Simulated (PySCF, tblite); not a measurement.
# C5H12BF2N: geometry, infrared bands and NMR shifts

What infrared bands and NMR shifts should C5H12BF2N (`FC[BH2-][NH2+][C@@H]1C[C@@H]1CF`) show?

The runs use tblite 0.8.0 and PySCF 2.14.0, with density-fitted response routines of our own; the level of theory stands in each step. All values are computed, except where a source is named. Atoms count from 0, in the outputs and in this text.

**1. The molecule as given**

21 atoms, charge 0, multiplicity 1; geometry from: force field or distance geometry start.

Bonds of the start (Å): F0–C1 1.36, C1–B2 1.58, B2–N3 1.54, N3–C4 1.43, C4–C5 1.50, C5–C6 1.53, C6–C7 1.48, C7–F8 1.40, C6–C4 1.47, C1–H9 1.11, C1–H10 1.12, B2–H11 1.20, B2–H12 1.21, N3–H13 1.04, N3–H14 1.04, C4–H15 1.13, C5–H16 1.11, C5–H17 1.11, C6–H18 1.13, C7–H19 1.13, C7–H20 1.11.

**2. Optimising the geometry with GFN2-xTB**

Job settings and geometry (Å):

```
{"job": {"kind": "relax", "xc": "GFN2-xTB", "basis": "xTB"}, "charge": 0, "multiplicity": 1}
F     -3.903500    -0.154100    -1.046000
C     -3.014000    -0.616700    -0.120500
B     -1.856000     0.450100     0.027700
N     -0.474300    -0.082900    -0.397300
C      0.404200     0.157900     0.709100
C      1.411400     1.248800     0.507400
C      1.828900    -0.207500     0.730000
C      2.624000    -0.778000    -0.377400
F      2.593000     0.133700    -1.433900
H     -2.664400    -1.643400    -0.356500
H     -3.547100    -0.676600     0.862300
H     -2.157700     1.429500    -0.593700
H     -1.797900     0.777000     1.192000
H     -0.234300     0.388900    -1.288900
H     -0.615700    -1.099800    -0.570800
H     -0.132700     0.216900     1.704600
H      1.744700     1.892900     1.344700
H      1.578900     1.587600    -0.535900
H      2.212600    -0.436700     1.771700
H      3.707800    -0.809900    -0.061400
H      2.283500    -1.760900    -0.758200
```

Command:

```sh
$ OMP_NUM_THREADS=1 python probes_run.py task.json out
```

The driver reads the jobs from task.json and runs them one after another.

Standard output:

```text
step      E/eV     max force
  0    -826.63290    2.554
  1    -826.96236    1.227
  2    -827.12534    0.735
  3    -827.24675    0.837
  4    -827.34673    0.728
  5    -827.42306    0.583
  6    -827.47721    0.415
  7    -827.51424    0.468
  8    -827.54183    0.401
  9    -827.56303    0.288
 10    -827.57720    0.199
 11    -827.58581    0.199
 12    -827.59294    0.217
 13    -827.60069    0.218
 14    -827.60923    0.212
 15    -827.61752    0.189
 16    -827.62470    0.182
 17    -827.63099    0.161
 18    -827.63654    0.166
 19    -827.64169    0.151
 20    -827.64707    0.203
 21    -827.65312    0.199
 22    -827.66001    0.197
 23    -827.66769    0.233
 24    -827.67590    0.216
 25    -827.68460    0.215
 26    -827.69394    0.210
 27    -827.70378    0.190
 28    -827.71395    0.254
 29    -827.72466    0.254
 30    -827.73543    0.216
 31    -827.74503    0.182
 32    -827.75264    0.158
 33    -827.75863    0.168
 34    -827.76381    0.152
 35    -827.76832    0.172
 36    -827.76986    0.207
 37    -827.77506    0.139
 38    -827.77771    0.092
 39    -827.78035    0.087
 40    -827.78173    0.102
 41    -827.78340    0.130
 42    -827.78543    0.146
 43    -827.78917    0.149
 44    -827.79351    0.123
 45    -827.79766    0.134
 46    -827.80173    0.150
 47    -827.80889    0.202
 48    -827.82154    0.338
 49    -827.83443    0.352
 50    -827.82664    0.898
 51    -827.86173    0.261
 52    -827.86857    0.216
 53    -827.87814    0.224
 54    -827.88311    0.212
 55    -827.89182    0.159
 56    -827.89554    0.175
 57    -827.90087    0.167
 58    -827.90613    0.191
 59    -827.91185    0.209
 60    -827.91579    0.263
 61    -827.92004    0.145
 62    -827.92328    0.132
 63    -827.92673    0.154
 64    -827.93142    0.188
 65    -827.93503    0.137
 66    -827.93769    0.123
 67    -827.93918    0.104
 68    -827.94079    0.103
 69    -827.94209    0.085
 70    -827.94363    0.058
 71    -827.94418    0.056
 72    -827.94498    0.045
 73    -827.94547    0.048
 74    -827.94584    0.049
 75    -827.94611    0.050
 76    -827.94649    0.047
 77    -827.94707    0.050
 78    -827.94778    0.060
 79    -827.94836    0.051
 80    -827.94880    0.044
 81    -827.94917    0.039
 82    -827.94973    0.034
 83    -827.95020    0.040
 84    -827.95070    0.054
 85    -827.95121    0.062
 86    -827.95189    0.057
 87    -827.95260    0.040
 88    -827.95316    0.047
 89    -827.95356    0.048
 90    -827.95392    0.085
 91    -827.95446    0.047
 92    -827.95550    0.066
 93    -827.95663    0.066
 94    -827.95763    0.063
 95    -827.95862    0.065
 96    -827.95945    0.061
 97    -827.96010    0.044
 98    -827.96047    0.094
 99    -827.96091    0.053
100    -827.96124    0.035
101    -827.96175    0.043
102    -827.96213    0.043
103    -827.96263    0.050
104    -827.96299    0.043
105    -827.96332    0.034
106    -827.96359    0.040
107    -827.96383    0.035
108    -827.96403    0.032
109    -827.96426    0.033
110    -827.96455    0.034
111    -827.96497    0.042
112    -827.96546    0.050
113    -827.96598    0.053
114    -827.96648    0.050
115    -827.96692    0.041
116    -827.96734    0.040
117    -827.96779    0.057
118    -827.96838    0.081
119    -827.96915    0.095
120    -827.96996    0.059
121    -827.97050    0.060
122    -827.97092    0.046
123    -827.97135    0.062
124    -827.97191    0.060
125    -827.97242    0.041
126    -827.97279    0.048
127    -827.97317    0.058
128    -827.97374    0.097
129    -827.97445    0.101
130    -827.97516    0.068
131    -827.97562    0.056
132    -827.97602    0.074
133    -827.97657    0.077
134    -827.97737    0.078
135    -827.97825    0.073
136    -827.97917    0.072
137    -827.98023    0.092
138    -827.98173    0.153
139    -827.98363    0.160
140    -827.98603    0.121
141    -827.98735    0.147
142    -827.98840    0.130
143    -827.98958    0.074
144    -827.99053    0.084
145    -827.99104    0.065
146    -827.99147    0.078
147    -827.99182    0.044
148    -827.99213    0.034
149    -827.99251    0.040
150    -827.99286    0.046
151    -827.99326    0.044
152    -827.99366    0.041
153    -827.99391    0.047
154    -827.99422    0.053
155    -827.99450    0.045
156    -827.99494    0.031
157    -827.99539    0.043
158    -827.99594    0.043
159    -827.99641    0.081
160    -827.99665    0.038
161    -827.99691    0.059
162    -827.99715    0.058
163    -827.99738    0.044
164    -827.99792    0.042
165    -827.99827    0.037
166    -827.99863    0.031
167    -827.99881    0.031
168    -827.99897    0.026
169    -827.99913    0.025
170    -827.99929    0.030
171    -827.99945    0.034
172    -827.99961    0.029
173    -827.99981    0.031
174    -828.00002    0.031
175    -828.00020    0.028
176    -828.00035    0.031
177    -828.00048    0.022
178    -828.00060    0.023
179    -828.00073    0.024
180    -828.00088    0.032
181    -828.00108    0.033
182    -828.00129    0.032
183    -828.00147    0.030
184    -828.00163    0.030
185    -828.00188    0.041
186    -828.00227    0.053
187    -828.00279    0.047
188    -828.00324    0.051
189    -828.00364    0.048
190    -828.00405    0.045
191    -828.00440    0.051
192    -828.00477    0.051
193    -828.00502    0.032
194    -828.00516    0.019
195    -828.00523    0.022
196    -828.00534    0.024
197    -828.00542    0.023
198    -828.00550    0.018
199    -828.00558    0.016
200    -828.00562    0.011
201    -828.00565    0.010
```

Relaxation path: (not every step is listed)

```
step  energy from step 0 (eV)  largest force (eV/Å)
   0                   0.0000                2.5543
   1                  -0.3295                1.2270
   2                  -0.4924                0.7352
   3                  -0.6139                0.8366
   4                  -0.7138                0.7275
   5                  -0.7902                0.5832
   6                  -0.8443                0.4148
   7                  -0.8813                0.4677
   8                  -0.9089                0.4010
  26                  -1.0610                0.2100
  44                  -1.1606                0.1231
  62                  -1.2904                0.1322
  80                  -1.3159                0.0442
  98                  -1.3276                0.0945
 116                  -1.3344                0.0400
 134                  -1.3445                0.0775
 152                  -1.3608                0.0406
 170                  -1.3664                0.0303
 188                  -1.3703                0.0506
 196                  -1.3724                0.0243
 197                  -1.3725                0.0231
 198                  -1.3726                0.0176
 199                  -1.3727                0.0160
 200                  -1.3727                0.0112
 201                  -1.3727                0.0095
```

Close pairs (by a distance rule), those that changed most:

```
  bond  before (Å)  after (Å)  change (Å)
 B2–N3       1.541      1.639      +0.099
C6–H18       1.134      1.083      -0.050
C4–H15       1.133      1.083      -0.050
 C1–B2       1.581      1.630      +0.048
 F0–C1       1.364      1.405      +0.041
 C4–C6       1.471      1.508      +0.037
C7–H19       1.129      1.095      -0.034
 C6–C7       1.478      1.512      +0.034
```

The next job starts from the end point, and lists it.

**3. Harmonic vibrations with GFN2-xTB**

Job settings and geometry (Å):

```
{"job": {"kind": "ir", "xc": "GFN2-xTB", "basis": "xTB"}, "charge": 0, "multiplicity": 1}
F     -2.419622    -0.288107    -1.833120
C     -2.955255    -0.354508    -0.535951
B     -1.964220     0.362698     0.540770
N     -0.494945    -0.269925     0.182157
C      0.592214     0.258642     0.969798
C      1.429029     1.367651     0.413221
C      2.032751     0.004465     0.605002
C      2.423202    -0.845087    -0.583154
F      1.637056    -0.585179    -1.677664
H     -3.108544    -1.426018    -0.356391
H     -3.938830     0.116945    -0.597001
H     -1.874170     1.536172     0.383752
H     -2.228304     0.041731     1.657033
H     -0.359657    -0.078966    -0.811128
H     -0.572652    -1.279564     0.290535
H      0.338366     0.287252     2.022265
H      1.734950     2.172408     1.061991
H      1.221316     1.677277    -0.600118
H      2.728962    -0.128403     1.423905
H      3.456001    -0.638345    -0.883101
H      2.313433    -1.914196    -0.363866
```

Standard output:

```text
mode    cm-1     km/mol
  1      31.6      2.50
  2      56.1      1.15
  3      75.8      1.32
  4      97.9     11.98
  5     123.3     24.21
  6     193.1      4.79
  7     240.2      6.08
  8     245.1      6.83
  9     371.3      5.17
 10     394.6      9.05
 11     461.6      5.07
 12     595.3     15.74
 13     659.1      4.39
 14     691.8     13.24
 15     787.4     59.38
 16     808.3      4.17
 17     814.8      0.50
 18     864.1      4.61
 19     874.7      3.16
 20     949.8     22.30
 21     966.4     15.20
 22     981.0     14.74
 23     999.1     20.41
 24    1002.0     46.37
 25    1026.7     43.77
 26    1066.6      1.58
 27    1079.0     14.58
 28    1087.5      4.96
 29    1091.4     73.22
 30    1120.4      3.47
 31    1141.1     58.67
 32    1185.5     17.21
 33    1191.1    245.33
 34    1213.8     11.35
 35    1216.2      5.42
 36    1236.7     24.60
 37    1238.2     43.19
 38    1301.9      3.49
 39    1321.5     11.99
 40    1325.4     16.53
 41    1400.6     12.00
 42    1448.8      2.02
 43    1474.9      9.69
 44    1478.3      3.06
 45    1503.2     69.54
 46    2462.4    224.69
 47    2500.8    173.25
 48    2910.3     98.56
 49    2927.1     34.22
 50    2952.8     28.27
 51    2974.3     55.49
 52    3056.1      6.15
 53    3062.4     24.33
 54    3100.6      6.86
 55    3120.6     13.36
 56    3328.8     28.89
 57    3339.3      2.16
```

The strongest bands and the atoms that carry them (share of the mass-weighted mode):

```
cm⁻¹  km/mol                                  atoms
 787    59.4             B2 32 %, N3 16 %, H12 13 %
1091    73.2  H11 28 %, H12 16 %, B2 15 %, H16 13 %
1141    58.7   H18 19 %, H15 14 %, C4 11 %, C6 11 %
1191   245.3            H14 41 %, H13 31 %, N3 11 %
1503    69.5                     H13 48 %, H14 38 %
2462   224.7                               H12 92 %
2501   173.2                               H11 93 %
2910    98.6                                H9 92 %
```

**4. Nuclear shieldings: PBE0/pcSseg-1**

The job, as its differences from that of step 3:

```diff
@@ -1,2 +1,2 @@
-{"job": {"kind": "ir", "xc": "GFN2-xTB", "basis": "xTB"}, "charge": 0, "multiplicity": 1}
+{"job": {"kind": "nmr", "xc": "PBE0", "basis": "pcSseg-1"}, "charge": 0, "multiplicity": 1}
 F     -2.419622    -0.288107    -1.833120
```

Method: GIAO PBE0/pcSseg-1 NMR shielding, non-relativistic, gas phase.

Standard output:

```text
coarse grid: 17192 points
cycle   1  E = -476.2782743301  dE =  1.071e+00  |g| = 6.722e-01  |ddm| = 3.845e+00
cycle   2  E = -476.2542030293  dE =  2.407e-02  |g| = 8.480e-01  |ddm| = 1.195e+00
cycle   3  E = -476.3682484389  dE = -1.140e-01  |g| = 9.579e-02  |ddm| = 6.327e-01
cycle   4  E = -476.3699845591  dE = -1.736e-03  |g| = 3.066e-02  |ddm| = 1.036e-01
cycle   5  E = -476.3701978247  dE = -2.133e-04  |g| = 6.594e-03  |ddm| = 3.040e-02
cycle   6  E = -476.3702060076  dE = -8.183e-06  |g| = 2.329e-03  |ddm| = 7.162e-03
final grid: 165912 points
cycle   7  E = -476.4338027256  dE = -8.220e-05  |g| = 1.014e-02  |ddm| = 4.355e-02
cycle   8  E = -476.4337941600  dE =  8.566e-06  |g| = 1.237e-02  |ddm| = 1.807e-02
cycle   9  E = -476.4338280067  dE = -3.385e-05  |g| = 1.341e-03  |ddm| = 9.282e-03
cycle  10  E = -476.4338282721  dE = -2.654e-07  |g| = 3.168e-04  |ddm| = 1.132e-03
cycle  11  E = -476.4338282867  dE = -1.452e-08  |g| = 7.668e-05  |ddm| = 3.003e-04
cycle  12  E = -476.4338282879  dE = -1.286e-09  |g| = 1.974e-05  |ddm| = 8.854e-05
cycle  13  E = -476.4338282880  dE = -8.913e-11  |g| = 4.061e-06  |ddm| = 1.995e-05
converged SCF energy = -476.4338282880

GIAO shielding tensors (ppm)
atom      isotropic    diamagn.    paramagn.     s11        s22        s33       span
  0 F      460.417     478.236     -17.819    413.511    464.390    503.351     89.839
  1 C       99.193     244.032    -144.839     46.161     81.139    170.280    124.119
  2 B      118.565     185.246     -66.681    104.132    114.267    137.297     33.165
  3 N      208.319     321.300    -112.982    183.657    213.567    227.731     44.074
  4 C      152.660     243.053     -90.394    118.799    136.347    202.833     84.033
  5 C      177.832     252.220     -74.388    147.232    179.631    206.633     59.401
  6 C      166.977     259.796     -92.819    140.230    153.595    207.104     66.874
  7 C      104.331     236.736    -132.405     68.009     84.558    160.426     92.418
  8 F      431.823     478.530     -46.707    388.712    434.128    472.630     83.917
  9 H       27.255      29.331      -2.076     22.061     27.023     32.681     10.620
 10 H       26.824      27.757      -0.933     22.816     26.359     31.299      8.483
 11 H       29.360      30.102      -0.742     25.537     28.488     34.056      8.519
 12 H       29.763      30.235      -0.472     26.825     29.174     33.290      6.465
 13 H       28.053      33.541      -5.488     18.381     30.377     35.401     17.020
 14 H       28.720      33.832      -5.113     21.464     27.095     37.601     16.138
 15 H       29.106      30.864      -1.758     22.030     28.233     37.055     15.024
 16 H       30.573      30.718      -0.145     25.202     25.554     40.962     15.760
 17 H       30.785      31.433      -0.648     25.993     29.231     37.131     11.138
 18 H       30.940      31.541      -0.600     24.530     27.405     40.886     16.356
 19 H       26.439      25.890       0.549     21.538     25.868     31.912     10.373
 20 H       26.568      28.130      -1.561     22.509     25.890     31.306      8.797
```

Run time: 95 s. Hardware: 1 thread of Intel Xeon at 2.50GHz, shared host; peak memory 1.1 GiB.

Shifts follow as δ = σ(reference) − σ, with reference shieldings (ppm) from runs at the same level and on the same kind of geometry: 1H TMS 31.72, 13C TMS 186.9, 19F CFCl3 170.9, 15N NH3 267.7, 11B BF3·OEt2 100.1. The references are single molecules in the gas phase, so shifts against H2O, NH3, PH3, H3PO4 or CFCl3 are not on the usual liquid scales and can be off by tens of ppm.

```
atoms                                     environment  σ (ppm)  δ (ppm)  δ scaled to CDCl3
   C1                       sp3 CH2 bonded to B and F     99.2     87.7               83.7
   C7                             sp3 CH2 bonded to F    104.3     82.6               78.7
   C4                      three-membered-ring carbon    152.7     34.3               31.5
   C6                      three-membered-ring carbon    167.0     19.9               17.6
   C5                      three-membered-ring carbon    177.8      9.1                7.0
  H19              hydrogen on an sp3 CH2 bonded to F    26.44     5.28               5.08
  H20              hydrogen on an sp3 CH2 bonded to F    26.57     5.15               4.96
  H10        hydrogen on an sp3 CH2 bonded to B and F    26.82     4.89               4.72
   H9        hydrogen on an sp3 CH2 bonded to B and F    27.25     4.46               4.31
  H13  hydrogen on a donor nitrogen of a Lewis adduct    28.05     3.66                  –
  H14  hydrogen on a donor nitrogen of a Lewis adduct    28.72     3.00                  –
  H15        hydrogen on a three-membered-ring carbon    29.11     2.61               2.57
  H11              hydrogen on a boron bonded to C, N    29.36     2.36                  –
  H12              hydrogen on a boron bonded to C, N    29.76     1.95                  –
  H16        hydrogen on a three-membered-ring carbon    30.57     1.14               1.18
  H17        hydrogen on a three-membered-ring carbon    30.78     0.93               0.98
  H18        hydrogen on a three-membered-ring carbon    30.94     0.78               0.84
   F8                       fluorine on an sp3 carbon    431.8   -260.9                  –
   F0                       fluorine on an sp3 carbon    460.4   -289.5                  –
   B2                       boron bonded to C, N, 2 H    118.6    -18.5                  –
   N3                donor nitrogen of a Lewis adduct    208.3     59.4                  –
```

The scaled column applies a straight-line fit of computed shieldings to shifts measured in CDCl3, and one for carbons that bear F (root-mean-square error 0.16 ppm for H, 1.9 ppm for C).

The run also stored atomic charges by several schemes (e):

```
atoms  Mulliken    IAO  Hirshfeld  ESP fit
   F0     -0.39  -0.36      -0.15    -0.29
   C1     -0.04  -0.09      -0.06    -0.02
   B2      0.01  -0.23      -0.05     0.04
   N3     -0.38  -0.27      -0.04    -0.36
   C4     -0.04  -0.04       0.03    -0.08
   C5     -0.13  -0.29      -0.08    -0.29
   C6     -0.34  -0.17      -0.05    -0.13
   C7      0.24   0.04       0.03    -0.04
   F8     -0.34  -0.32      -0.09    -0.21
```

Mayer bond orders: F0–C1 0.80, C1–B2 0.93, B2–N3 0.59, N3–C4 0.94, C4–C5 0.95, C5–C6 0.93, C6–C7 1.01, C7–F8 0.87, C6–C4 0.94.

Ring of atoms C4, C5, C6: NICS(0) -41.3, NICS(1) -8.2, NICS(1)zz -21.0 ppm (means of both faces).

In rings of three or four atoms NICS is ruled by the nearby σ bonds, so it says little on aromaticity.

**5. Outcome**

```
                                   quantity                                                                       value
  strongest single infrared mode (GFN2-xTB)                                                       1191 cm⁻¹, 245 km/mol
               zero-point energy (GFN2-xTB)                                                              107.5 kcal/mol
     13C shifts against TMS (PBE0/pcSseg-1)                                             87.7, 82.6, 34.3, 19.9, 9.1 ppm
      1H shifts against TMS (PBE0/pcSseg-1)  5.28, 5.15, 4.89, 4.46, 3.66, 3.00, 2.61, 2.36, 1.95, 1.14, 0.93, 0.78 ppm
   19F shifts against CFCl3 (PBE0/pcSseg-1)                                                          -260.9, -289.5 ppm
11B shifts against BF3·OEt2 (PBE0/pcSseg-1)                                                                   -18.5 ppm
     15N shifts against NH3 (PBE0/pcSseg-1)                                                                    59.4 ppm
```

The optimisation took 201 steps and gained 1.373 eV; among the close pairs (by a distance rule), B2–N3 changed most, from 1.541 to 1.639 Å. No mode is imaginary among the 57: a minimum at this level. The strongest single mode, at 1191 cm⁻¹, moves mainly H14 and H13. GFN2-xTB is a fitted tight-binding method: band positions and strengths are rough. Its intensities can rank the bands wrongly. C1 (sp3 CH2 bonded to B and F) lies farthest downfield among carbon, at 87.7 ppm; deshielded by the electronegative neighbour. At PBE0/pcSseg-1: The widest tensor belongs to C1: span 124 ppm, with a paramagnetic part of -145 ppm.
